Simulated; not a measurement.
# ZnPt: the cost of one run

Method: DFT PBE, scalar-relativistic, plane waves, PAW.

1 further run of the same task is left out (set aside as unsound or not needed).

## (1) Starting point

The structure is tetragonal, space group P4/mmm (No. 123). Conventional cell: a = 2.864 Å, b = 2.864 Å, c = 3.510 Å, α = 90.00°, β = 90.00°, γ = 90.00°. Around Zn (site symmetry 4/mmm) lie 8 Pt at 2.68 Å and 4 Zn at 2.86 Å. Around Pt (site symmetry 4/mmm) lie 8 Zn at 2.68 Å and 4 Pt at 2.86 Å.

Structure file:

```xyz
2
Lattice="2.8640 0.0000 0.0000 0.0000 2.8640 0.0000 0.0000 0.0000 3.5100" Properties=species:S:1:pos:R:3 pbc="T T T"
Zn    1.4320    1.4320    1.7550
Pt    0.0000    0.0000    0.0000
```

The structure comes from the Crystallography Open Database.

## (2) A random distortion, cell strained

Against the listed cell: strain xx, yy, zz, yz, xz, xy = -3.0, -3.8, -3.1, +0.2, +0.4, +0.0 %; atoms moved by 0.15 Å root mean square, at most 0.15 Å.

input.yaml reads:

```yaml
crystal:
  lattice:
    - [2.7769344, 0.00126016, 0.01248704]
    - [0.00126016, 2.75425152, 0.00532704]
    - [0.0153036, 0.0065286, 3.4003476]
  atoms:
    - { symbol: Zn, position: [0.5220006983, 0.4715572626, 0.5310712251] }
    - { symbol: Pt, position: [-0.0220006983, 0.0284427374, -0.0310712251] }
basis:
  ecutwfc: 420
kpoints:
  mp_grid: { grid: [14, 14, 12] }
hamiltonian:
  xc: pbe
scf:
  occupations: { method: gaussian, width: 0.1 }
output:
  forces: true
  stress: true
  eigenvalues: true
```

**Question.** How long does this run take on 1 thread of an Arm CPU, shared host, and how much memory does it need?

About 56 s, with a peak of 0.84 GiB.
